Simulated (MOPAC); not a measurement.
# PM7 run of CH5BGaN (SMILES [GaH2][N]1BC1), part 2 of 2

MOPAC 23.2.5.

## (3) The doublet cation: a geometry optimisation at PM7

job.mop

```
PM7 CYCLES=300 DISP GNORM=0.05 UHF DOUBLET CHARGE=1 AUX(PRECISION=9) THREADS=1
CH5BGaN charge 1

Ga    -0.685985 +1     1.486021 +1    -0.865064 +1
N      0.201164 +1    -0.018052 +1    -0.159987 +1
B      1.164058 +1    -0.958235 +1    -0.085055 +1
C     -0.069360 +1    -0.908342 +1     0.965620 +1
H      0.069013 +1     2.019912 +1    -2.074580 +1
H     -1.941887 +1     1.816875 +1    -0.070795 +1
H      2.139523 +1    -1.464464 +1    -0.452956 +1
H     -0.903911 +1    -1.601009 +1     0.899217 +1
H      0.057321 +1    -0.530678 +1     1.976642 +1
```

On the command line:

```sh
$ mopac job.mop
```

job.out:

```text
MOPAC v23.2.5
PM7 CALCULATION RESULTS

 *  PM7        - The PM7 Hamiltonian to be used
 *  DOUBLET    - SPIN STATE DEFINED AS A DOUBLET
 *  UHF        - UNRESTRICTED HARTREE-FOCK CALCULATION
 *
 *
 *
 *                 CHARGE ON SYSTEM = +1
 *
 *
 *
 *  THREADS=1  - MULTI-THREADING NOT USED
 *  CYCLES=    - DO A MAXIMUM OF 300 STEPS
 *  GNORM      - EXIT WHEN GRADIENT NORM DROPS BELOW 0.050
 *  AUX        - OUTPUT AUXILIARY INFORMATION
 *  DISP       - PRINT DISPERSION AND HYDROGEN BOND ENERGIES
PM7 CYCLES=300 DISP GNORM=0.05 UHF DOUBLET CHARGE=1 AUX(PRECISION=9) THREADS=1
 CH5BGaN charge 1

   ATOM   CHEMICAL          X               Y               Z
  NUMBER   SYMBOL      (ANGSTROMS)     (ANGSTROMS)     (ANGSTROMS)

     1      Ga         -0.68598500  *   1.48602100  *  -0.86506400  *
     2       N          0.20116400  *  -0.01805200  *  -0.15998700  *
     3       B          1.16405800  *  -0.95823500  *  -0.08505500  *
     4       C         -0.06936000  *  -0.90834200  *   0.96562000  *
     5       H          0.06901300  *   2.01991200  *  -2.07458000  *
     6       H         -1.94188700  *   1.81687500  *  -0.07079500  *
     7       H          2.13952300  *  -1.46446400  *  -0.45295600  *
     8       H         -0.90391100  *  -1.60100900  *   0.89921700  *
     9       H          0.05732100  *  -0.53067800  *   1.97664200  *

          CARTESIAN COORDINATES

    NO.       ATOM           X           Y           Z

     1        Ga         -0.6860      1.4860     -0.8651
     2         N          0.2012     -0.0181     -0.1600
     3         B          1.1641     -0.9582     -0.0851
     4         C         -0.0694     -0.9083      0.9656
     5         H          0.0690      2.0199     -2.0746
     6         H         -1.9419      1.8169     -0.0708
     7         H          2.1395     -1.4645     -0.4530
     8         H         -0.9039     -1.6010      0.8992
     9         H          0.0573     -0.5307      1.9766

           Empirical Formula: C H5 N Ga B  =     9 atoms

      MOLECULAR POINT GROUP   :   Cs

 DOUBLET STATE CALCULATION

          UHF CALCULATION, NO. OF ALPHA ELECTRONS =   10
                           NO. OF BETA  ELECTRONS =    9

          Geometry optimization using EF

          DIAGONAL MATRIX USED AS START HESSIAN

 CYCLE:     1 TIME:   0.004 TIME LEFT:  2.00D  GRAD.:   165.454 HEAT:  219.9287
 CYCLE:     2 TIME:   0.000 TIME LEFT:  2.00D  GRAD.:    82.681 HEAT:  202.0292
 CYCLE:     3 TIME:   0.004 TIME LEFT:  2.00D  GRAD.:   115.691 HEAT:  198.3210
 CYCLE:     4 TIME:   0.000 TIME LEFT:  2.00D  GRAD.:    47.591 HEAT:  191.0046
 CYCLE:     5 TIME:   0.000 TIME LEFT:  2.00D  GRAD.:    50.140 HEAT:  189.9678
 CYCLE:     6 TIME:   0.004 TIME LEFT:  2.00D  GRAD.:    48.019 HEAT:  189.3681
 CYCLE:     7 TIME:   0.000 TIME LEFT:  2.00D  GRAD.:    44.929 HEAT:  188.5059
 CYCLE:     8 TIME:   0.000 TIME LEFT:  2.00D  GRAD.:    41.721 HEAT:  188.0938
 CYCLE:     9 TIME:   0.004 TIME LEFT:  2.00D  GRAD.:    20.408 HEAT:  187.0316
 CYCLE:    10 TIME:   0.000 TIME LEFT:  2.00D  GRAD.:    16.638 HEAT:  186.0102
 CYCLE:    11 TIME:   0.000 TIME LEFT:  2.00D  GRAD.:    20.475 HEAT:  184.8688
 CYCLE:    12 TIME:   0.000 TIME LEFT:  2.00D  GRAD.:    19.308 HEAT:  183.6644
 CYCLE:    13 TIME:   0.004 TIME LEFT:  2.00D  GRAD.:    22.330 HEAT:  183.0473
 CYCLE:    14 TIME:   0.000 TIME LEFT:  2.00D  GRAD.:     7.942 HEAT:  182.7445
 CYCLE:    15 TIME:   0.000 TIME LEFT:  2.00D  GRAD.:     6.292 HEAT:  182.6794
 CYCLE:    16 TIME:   0.004 TIME LEFT:  2.00D  GRAD.:     5.057 HEAT:  182.5774
 CYCLE:    17 TIME:   0.000 TIME LEFT:  2.00D  GRAD.:     5.385 HEAT:  182.5465
 CYCLE:    18 TIME:   0.000 TIME LEFT:  2.00D  GRAD.:     4.982 HEAT:  182.5010
 CYCLE:    19 TIME:   0.000 TIME LEFT:  2.00D  GRAD.:     3.380 HEAT:  182.4733
 CYCLE:    20 TIME:   0.000 TIME LEFT:  2.00D  GRAD.:     3.037 HEAT:  182.4551
 CYCLE:    21 TIME:   0.004 TIME LEFT:  2.00D  GRAD.:     1.396 HEAT:  182.4490
 CYCLE:    22 TIME:   0.000 TIME LEFT:  2.00D  GRAD.:     0.971 HEAT:  182.4470
 CYCLE:    23 TIME:   0.000 TIME LEFT:  2.00D  GRAD.:     0.724 HEAT:  182.4452
 CYCLE:    24 TIME:   0.000 TIME LEFT:  2.00D  GRAD.:     0.563 HEAT:  182.4448
 CYCLE:    25 TIME:   0.004 TIME LEFT:  2.00D  GRAD.:     0.435 HEAT:  182.4443
 CYCLE:    26 TIME:   0.000 TIME LEFT:  2.00D  GRAD.:     0.328 HEAT:  182.4439
 CYCLE:    27 TIME:   0.000 TIME LEFT:  2.00D  GRAD.:     0.259 HEAT:  182.4436
 CYCLE:    28 TIME:   0.000 TIME LEFT:  2.00D  GRAD.:     0.210 HEAT:  182.4435
 CYCLE:    29 TIME:   0.004 TIME LEFT:  2.00D  GRAD.:     0.200 HEAT:  182.4434
 CYCLE:    30 TIME:   0.000 TIME LEFT:  2.00D  GRAD.:     0.219 HEAT:  182.4433
 CYCLE:    31 TIME:   0.000 TIME LEFT:  2.00D  GRAD.:     0.230 HEAT:  182.4431
 CYCLE:    32 TIME:   0.000 TIME LEFT:  2.00D  GRAD.:     0.553 HEAT:  182.4430
 CYCLE:    33 TIME:   0.004 TIME LEFT:  2.00D  GRAD.:     0.371 HEAT:  182.4427
 CYCLE:    34 TIME:   0.000 TIME LEFT:  2.00D  GRAD.:     0.235 HEAT:  182.4424
 CYCLE:    35 TIME:   0.000 TIME LEFT:  2.00D  GRAD.:     0.198 HEAT:  182.4421
 CYCLE:    36 TIME:   0.004 TIME LEFT:  2.00D  GRAD.:     0.861 HEAT:  182.4445
 CYCLE:    37 TIME:   0.000 TIME LEFT:  2.00D  GRAD.:     0.261 HEAT:  182.4414
 CYCLE:    38 TIME:   0.004 TIME LEFT:  2.00D  GRAD.:     0.216 HEAT:  182.4414
 CYCLE:    39 TIME:   0.000 TIME LEFT:  2.00D  GRAD.:     0.721 HEAT:  182.4412
 CYCLE:    40 TIME:   0.000 TIME LEFT:  2.00D  GRAD.:     0.313 HEAT:  182.4410
 CYCLE:    41 TIME:   0.000 TIME LEFT:  2.00D  GRAD.:     0.239 HEAT:  182.4407
 CYCLE:    42 TIME:   0.004 TIME LEFT:  2.00D  GRAD.:     0.276 HEAT:  182.4406
 CYCLE:    43 TIME:   0.000 TIME LEFT:  2.00D  GRAD.:     0.471 HEAT:  182.4402
 CYCLE:    44 TIME:   0.000 TIME LEFT:  2.00D  GRAD.:     0.311 HEAT:  182.4400
 CYCLE:    45 TIME:   0.000 TIME LEFT:  2.00D  GRAD.:     0.183 HEAT:  182.4397
 CYCLE:    46 TIME:   0.004 TIME LEFT:  2.00D  GRAD.:     0.174 HEAT:  182.4394
 CYCLE:    47 TIME:   0.000 TIME LEFT:  2.00D  GRAD.:     0.166 HEAT:  182.4393
 CYCLE:    48 TIME:   0.000 TIME LEFT:  2.00D  GRAD.:     0.114 HEAT:  182.4392
 CYCLE:    49 TIME:   0.000 TIME LEFT:  2.00D  GRAD.:     0.082 HEAT:  182.4392
 CYCLE:    50 TIME:   0.004 TIME LEFT:  2.00D  GRAD.:     0.054 HEAT:  182.4391
 CYCLE:    51 TIME:   0.000 TIME LEFT:  2.00D  GRAD.:     0.040 HEAT:  182.4391

     GRADIENT =  0.04003 IS LESS THAN CUTOFF =  0.05000

 -------------------------------------------------------------------------------
 PM7 CYCLES=300 DISP GNORM=0.05 UHF DOUBLET CHARGE=1 AUX(PRECISION=9) THREADS=1
 CH5BGaN charge 1

     GEOMETRY OPTIMISED USING EIGENVECTOR FOLLOWING (EF).
     SCF FIELD WAS ACHIEVED

                              PM7 CALCULATION

          FINAL HEAT OF FORMATION =        182.43914 KCAL/MOL =     763.32537 KJ/MOL

          TOTAL ENERGY            =     -11189.99684 KCAL/MOL = ELECTRONIC ENERGY + CORE-CORE REPULSION
          ENERGY OF ATOMS         =      11372.71483 KCAL/MOL
                              SUM =        182.71799 KCAL/MOL
          DISPERSION ENERGY       =         -0.27885 KCAL/MOL
                              SUM =        182.43914 KCAL/MOL = FINAL HEAT OF FORMATION

          TOTAL ENERGY            =       -485.24419 EV
          ELECTRONIC ENERGY       =      -1462.29623 EV
          CORE-CORE REPULSION     =        977.05204 EV
          COSMO AREA              =        120.68 SQUARE ANGSTROMS
          COSMO VOLUME            =        107.31 CUBIC ANGSTROMS

          GRADIENT NORM           =          0.04003          =       0.01334 PER ATOM
          IONIZATION POTENTIAL    =         13.897673 EV
          ALPHA SOMO LUMO (EV)    =        -13.898 -5.398
          BETA  SOMO LUMO (EV)    =        -15.635 -5.326
          NO. OF ALPHA ELECTRONS  =         10
          NO. OF BETA  ELECTRONS  =          9
          MOLECULAR WEIGHT        =        111.6022         POINT GROUP:  Cs

          MOLECULAR DIMENSIONS (Angstroms)

            Atom       Atom       Distance
            H     7    H     6     5.20724
            H     5    H     8     4.61857
            H     5    H     9     1.82107

          SCF CALCULATIONS        =         54

          WALL-CLOCK TIME         =      0.062 SECONDS
          COMPUTATION TIME        =      0.058 SECONDS

   ATOM   CHEMICAL          X               Y               Z
  NUMBER   SYMBOL      (ANGSTROMS)     (ANGSTROMS)     (ANGSTROMS)

     1      Ga         -0.66138518  *   1.41294843  *  -0.81889141  *
     2       N          0.32860306  *  -0.27742694  *  -0.01692324  *
     3       B          1.39762610  *  -0.82255521  *  -0.44708982  *
     4       C         -0.43077204  *  -0.67765609  *   1.08295648  *
     5       H          0.21413778  *   1.86062831  *  -1.98092324  *
     6       H         -1.90685661  *   1.60108325  *   0.03662227  *
     7       H          2.36518751  *  -1.21010082  *  -0.94431420  *
     8       H         -1.23291257  *  -1.39078960  *   0.96284006  *
     9       H         -0.21649143  *  -0.28614824  *   2.06650981  *

                             CARTESIAN COORDINATES

   1   Ga       -0.661385181     1.412948426    -0.818891408
   2    N        0.328603056    -0.277426939    -0.016923245
   3    B        1.397626099    -0.822555212    -0.447089819
   4    C       -0.430772044    -0.677656088     1.082956479
   5    H        0.214137782     1.860628313    -1.980923240
   6    H       -1.906856614     1.601083246     0.036622266
   7    H        2.365187510    -1.210100818    -0.944314196
   8    H       -1.232912571    -1.390789598     0.962840065
   9    H       -0.216491426    -0.286148235     2.066509813

           Empirical Formula: C H5 N Ga B  =     9 atoms

      MOLECULAR POINT GROUP   :   Cs

          ALPHA EIGENVALUES
 -40.51547 -27.39901 -24.90952 -21.42644 -20.36071 -18.77128 -18.25609 -16.81504
 -15.69801 -13.89767  -5.39798  -4.72758  -3.94901  -3.44661  -1.46561  -1.31130
  -0.29325   0.00718   0.57293   1.34739   1.38999

           BETA EIGENVALUES
 -40.42552 -27.02624 -24.81163 -21.24978 -20.14154 -18.65166 -17.93374 -16.79765
 -15.63544  -5.32636  -4.72581  -4.28151  -3.95423  -3.31980  -1.35378  -1.25893
  -0.20797   0.01237   0.78385   1.56066   1.58879

              NET ATOMIC CHARGES AND DIPOLE CONTRIBUTIONS

  ATOM NO.   TYPE          CHARGE      No. of ELECS.   s-Pop       p-Pop
    1         Ga           0.503790        2.4962     1.25070     1.24551
    2          N          -0.543333        5.5433     1.60205     3.94128
    3          B           0.542408        2.4576     0.85118     1.60642
    4          C          -0.168196        4.1682     1.12112     3.04708
    5          H           0.096882        0.9031     0.90312
    6          H           0.107062        0.8929     0.89294
    7          H           0.098845        0.9012     0.90116
    8          H           0.181307        0.8187     0.81869
    9          H           0.181236        0.8188     0.81876
 DIPOLE           X         Y         Z       TOTAL
 POINT-CHG.     1.904    -1.163    -0.581     2.306
 HYBRID        -0.046    -0.522     0.578     0.780
 SUM            1.858    -1.686    -0.003     2.509

          ATOMIC ORBITAL ELECTRON POPULATIONS

     Atom    s        px        py        pz
    1 Ga   1.25070   0.56533   0.18529   0.49488
    2  N   1.60205   1.29164   1.37121   1.27843
    3  B   0.85118   0.77846   0.38283   0.44513
    4  C   1.12112   1.02582   1.07630   0.94495
    5  H   0.90312
    6  H   0.89294
    7  H   0.90116
    8  H   0.81869
    9  H   0.81876

                    (SZ)    =    0.500000
                    (S**2)  =    0.752301

          ATOMIC ORBITAL SPIN POPULATIONS

    Atom   Total    s     px     py     pz
         Atomic
    1 Ga  0.0132  0.002 -0.000  0.009  0.003
    2  N  0.0158  0.002  0.003  0.017 -0.006
    3  B  0.0237  0.010  0.007 -0.002  0.008
    4  C  0.9971  0.024  0.380  0.540  0.053
    5  H  0.0023  0.002
    6  H  0.0001  0.000
    7  H  0.0035  0.003
    8  H -0.0278 -0.028
    9  H -0.0278 -0.028

 *                    *
 * JOB ENDED NORMALLY *
 *                    *

 TOTAL JOB TIME:             0.06 SECONDS

 == MOPAC DONE ==
```

It took 0.08 s on 1 thread of Intel Xeon 6975P-C (Granite Rapids), shared host.

Steps, from the record of the run:

| step | energy from the first frame kept (eV) | largest force (eV/Å) |
| --- | --- | --- |
| 0 | 0.0000 | 4.2372 |
| 3 | -1.2543 | 1.0996 |
| 6 | -1.3626 | 1.3311 |
| 9 | -1.4708 | 0.3203 |
| 12 | -1.5993 | 0.5445 |
| 15 | -1.6197 | 0.1221 |
| 18 | -1.6242 | 0.1074 |
| 21 | -1.6254 | 0.0267 |
| 24 | -1.6255 | 0.0118 |
| 27 | -1.6255 | 0.0042 |
| 30 | -1.6255 | 0.0055 |
| 33 | -1.6256 | 0.0070 |
| 36 | -1.6256 | 0.0067 |
| 39 | -1.6256 | 0.0073 |
| 42 | -1.6257 | 0.0098 |
| 45 | -1.6257 | 0.0031 |
| 48 | -1.6257 | 0.0018 |
| 50 | -1.6257 | 0.0010 |

After the run. Bond lengths: Ga1–N2 2.117 Å, N2–B3 1.275 Å, N2–C4 1.395 Å, Ga1–H5 1.522 Å, Ga1–H6 1.523 Å, B3–H7 1.155 Å, C4–H8 1.080 Å, C4–H9 1.080 Å. Angles: Ga1–N2–B3 127.3°, Ga1–N2–C4 105.9°, B3–N2–C4 126.9°, N2–Ga1–H5 104.8°, N2–Ga1–H6 105.6°, N2–B3–H7 172.5°, N2–C4–H8 120.4°, N2–C4–H9 120.4°, H5–Ga1–H6 149.7°, H8–C4–H9 119.2°.

## (4) Summary of results

What follows sums up all 2 parts.

Level: PM7.

```
                                                               quantity           value
                                    run 1, PM7: total energy at the end    -18.10133 Eh
                                              run 1, PM7: dipole moment          3.68 D
                                                run 1, PM7: HOMO energy        -9.48 eV
                                                run 1, PM7: LUMO energy        -0.10 eV
                                              run 1, PM7: HOMO–LUMO gap         9.39 eV
                                          run 1, PM7: dispersion energy    -1.05 kJ/mol
                                          run 1, PM7: heat of formation   13.7 kcal/mol
                                doublet cation: total energy at the end    -17.83240 Eh
                             doublet cation: HOMO energy (over α and β)       -13.90 eV
                             doublet cation: LUMO energy (over α and β)        -5.40 eV
                                      doublet cation: dispersion energy    -1.17 kJ/mol
                                      doublet cation: heat of formation  182.4 kcal/mol
                                                   doublet cation: ⟨S²⟩           0.752
adiabatic ionisation energy (to the doublet cation, no zero-point term)        7.317 eV
```

The adiabatic ionisation energy (to the doublet cation, no zero-point term) is 7.32 eV (169 kcal/mol). The second species lost a bond as it relaxed, so this leads to another structure. The optimisation (run 1, PM7) took 61 steps and changed the energy by -0.198 eV. Mulliken charges (run 1, PM7) run from -0.76 on N2 to +0.42 on Ga1. The optimisation (doublet cation) took 50 steps and changed the energy by -1.626 eV.
